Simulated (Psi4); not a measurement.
# HF/def2-TZVPP (core potential, sweep point 4) run of CH2InN (SMILES N#[C][InH2])

What is the energy change on altering one bond length of CH2InN at HF/def2-TZVPP (core potential, sweep point 4)? 

The results are computed with Psi4 1.11.

### Step 1. The system as given

CH2InN: 5 atoms, total charge 0, spin state singlet. SMILES: `N#[C][InH2]`. The coordinates come from a PBE0-D4/def2-TZVP relaxation.

Bond lengths: N1–C2 1.154 Å, C2–In3 2.136 Å, In3–H4 1.704 Å, In3–H5 1.704 Å. Angles: N1–C2–In3 180.0°, C2–In3–H4 114.3°, C2–In3–H5 114.4°, H4–In3–H5 131.3°.

### Step 2. The energy at HF/def2-TZVPP (core potential, sweep point 4)

Input file ch2inn.py:

```python
import psi4

psi4.set_memory('1600 MB')
psi4.set_num_threads(1)
psi4.core.set_output_file('run.log', False)

molecule = psi4.geometry("""
0 1
N      0.27382132    -3.61410121     3.00844399
C      0.15533549    -1.94906352     1.60418851
In    -0.06349480     1.13251287    -0.99399594
H     -1.93281188     0.57825619    -3.55627559
H      1.66163618     3.71350081    -0.14059562
units au
symmetry c1
""")

psi4.set_options({
    'basis': 'def2-TZVPP',
    'puream': True,
    'scf_type': 'pk',
})

E = psi4.energy("hf")
print('E =', round(E, 9))
```

Command:

```bash
$ python ch2inn.py
```

run.log (excerpt; [...] marks lines left out):

```text
[...]
    !!!  WARNING: ECP capability is in beta. Please check occupations closely.  !!!
[...]
  Running in c1 symmetry.
[...]
  Nuclear repulsion =   91.016401324794174
[...]
  Multiplicity = 1
[...]
  Nalpha       = 18
  Nbeta        = 18
[...]
    Number of basis functions: 140
[...]
   @RHF iter   1:  -282.64581504245103   -1.80188e+00   2.65083e-03 DIIS/ADIIS
[...]
   @RHF iter   9:  -282.70249438526827   -1.19791e-07   5.87656e-07 DIIS
[...]
    Orbital Energies [Eh]
    ---------------------
    Doubly Occupied:
       1A    -15.561265     2A    -11.236456     3A     -5.424500
       4A     -3.686355     5A     -3.677629     6A     -3.675501
       7A     -1.199890     8A     -1.075590     9A     -1.068391
      10A     -1.066584    11A     -1.065148    12A     -1.061689
      13A     -0.665891    14A     -0.560791    15A     -0.483476
      16A     -0.473129    17A     -0.460807    18A     -0.438181
[...]
  @RHF Final Energy:  -282.70249438526827
   => Energetics <=
    Nuclear Repulsion Energy =             91.0164013247941739
    One-Electron Energy =                -641.6752117491707850
    Two-Electron Energy =                 267.9563160391083443
    Total Energy =                       -282.7024943852682668
[...]
 Multipole Moments:
 ------------------------------------------------------------------------------------
     Multipole            Electronic (a.u.)      Nuclear  (a.u.)        Total (a.u.)
 ------------------------------------------------------------------------------------
 L = 1.  Multiply by 2.5417464519 to convert [e a0] to [Debye]
 Dipole X            :         -1.8150865            1.7154038           -0.0996827
 Dipole Y            :         25.5511150          -24.1470439            1.4040712
 Dipole Z            :        -21.5444626           20.3605645           -1.1838982
 Magnitude           :                                                    1.8392845
[...]
```

The script printed:

```text
E = -282.702494385
```

Wall time 6.9 s (1 thread of Intel Xeon Platinum 8488C (Sapphire Rapids), shared host); peak memory 0.93 GiB.

### Step 3. The distorted shape, same level

Input file ch2inn.py:

```python
import psi4

psi4.set_memory('1600 MB')
psi4.set_num_threads(1)
psi4.set_output_file('ch2inn.out', False)

molecule = psi4.geometry("""
0 1
N      0.64770174    -3.50324421     3.52092260
C      0.52921591    -1.83820652     2.11666711
In     0.31038563     1.24336987    -0.48151733
H     -1.93281188     0.57825619    -3.55627559
H      2.03551661     3.82435781     0.37188298
units au
symmetry c1
""")

psi4.set_options({
    'basis': 'def2-TZVPP',
    'puream': True,
    'scf_type': 'pk',
})

e_tot = psi4.energy('hf')
print('E =', round(e_tot, 9))
for k, v in sorted(psi4.core.scalar_variables().items()):
    print(f'{k:45s} {v:18.10f}')
```

Command:

```bash
$ python ch2inn.py
```

ch2inn.out (excerpt; [...] marks lines left out):

```text
[...]
    !!!  WARNING: ECP capability is in beta. Please check occupations closely.  !!!
[...]
  Running in c1 symmetry.
[...]
  Nuclear repulsion =   89.788354773575321
[...]
  Multiplicity = 1
[...]
  Nalpha       = 18
  Nbeta        = 18
[...]
    Number of basis functions: 140
[...]
   @RHF iter   1:  -282.62816867858425   -1.85708e+00   2.61212e-03 ADIIS/DIIS
[...]
   @RHF iter   9:  -282.68378390653697   -1.31910e-07   5.78476e-07 DIIS
[...]
    Orbital Energies [Eh]
    ---------------------
    Doubly Occupied:
       1A    -15.566946     2A    -11.242508     3A     -5.434435
       4A     -3.696737     5A     -3.687921     6A     -3.685477
       7A     -1.204989     8A     -1.085025     9A     -1.078353
      10A     -1.075436    11A     -1.075210    12A     -1.068444
      13A     -0.666665    14A     -0.558707    15A     -0.484951
      16A     -0.468905    17A     -0.465770    18A     -0.417215
[...]
  @RHF Final Energy:  -282.68378390653697
   => Energetics <=
    Nuclear Repulsion Energy =             89.7883547735753211
    One-Electron Energy =                -639.0168401938273064
    Two-Electron Energy =                 266.5447015137150402
    Total Energy =                       -282.6837839065369735
[...]
 Multipole Moments:
 ------------------------------------------------------------------------------------
     Multipole            Electronic (a.u.)      Nuclear  (a.u.)        Total (a.u.)
 ------------------------------------------------------------------------------------
 L = 1.  Multiply by 2.5417464519 to convert [e a0] to [Debye]
 Dipole X            :         -1.3740828            1.4364350            0.0623521
 Dipole Y            :         25.6583593          -24.2297592            1.4286001
 Dipole Z            :        -20.9227931           19.9781814           -0.9446118
 Magnitude           :                                                    1.7137904
[...]
```

Standard output:

```text
E = -282.683783907
CURRENT ENERGY                                   -282.6837839065
CURRENT REFERENCE ENERGY                         -282.6837839065
DD SOLVATION ENERGY                                 0.0000000000
HF KINETIC ENERGY                                 166.7272481397
HF POTENTIAL ENERGY                              -449.4110320463
HF TOTAL ENERGY                                  -282.6837839065
HF VIRIAL RATIO                                     2.6954864131
NUCLEAR REPULSION ENERGY                           89.7883547736
ONE-ELECTRON ENERGY                              -639.0168401938
PCM POLARIZATION ENERGY                             0.0000000000
PE ENERGY                                           0.0000000000
SCF ITERATION ENERGY                             -282.6837839065
SCF ITERATIONS                                      9.0000000000
SCF TOTAL ENERGY                                 -282.6837839065
TWO-ELECTRON ENERGY                               266.5447015137
```

Run time: 6.9 s. Hardware: 1 thread of Intel Xeon Platinum 8488C (Sapphire Rapids), shared host; peak memory 0.93 GiB.

### Step 4. Summary of results

Level: HF/def2-TZVPP (core potential, sweep point 4).

| quantity | value |
| --- | --- |
| first shape: total energy | -282.70249 Eh |
| first shape: dipole moment | 4.67 D |
| first shape: HOMO energy | -11.92 eV |
| first shape: LUMO energy | -0.09 eV |
| first shape: HOMO–LUMO gap | 11.83 eV |
| distorted shape: total energy | -282.68378 Eh |
| distorted shape: dipole moment | 4.36 D |
| distorted shape: HOMO energy | -11.35 eV |
| distorted shape: LUMO energy | -0.17 eV |
| distorted shape: HOMO–LUMO gap | 11.19 eV |
| energy change with the In3–H4 bond stretched from 1.704 to 2.045 Å | 0.509 eV |

**Reading.** With the In3–H4 bond stretched from 1.704 to 2.045 Å the energy rises by 0.51 eV (49.1 kJ/mol). The first shape isn't relaxed at this level, so the change isn't measured from a minimum.
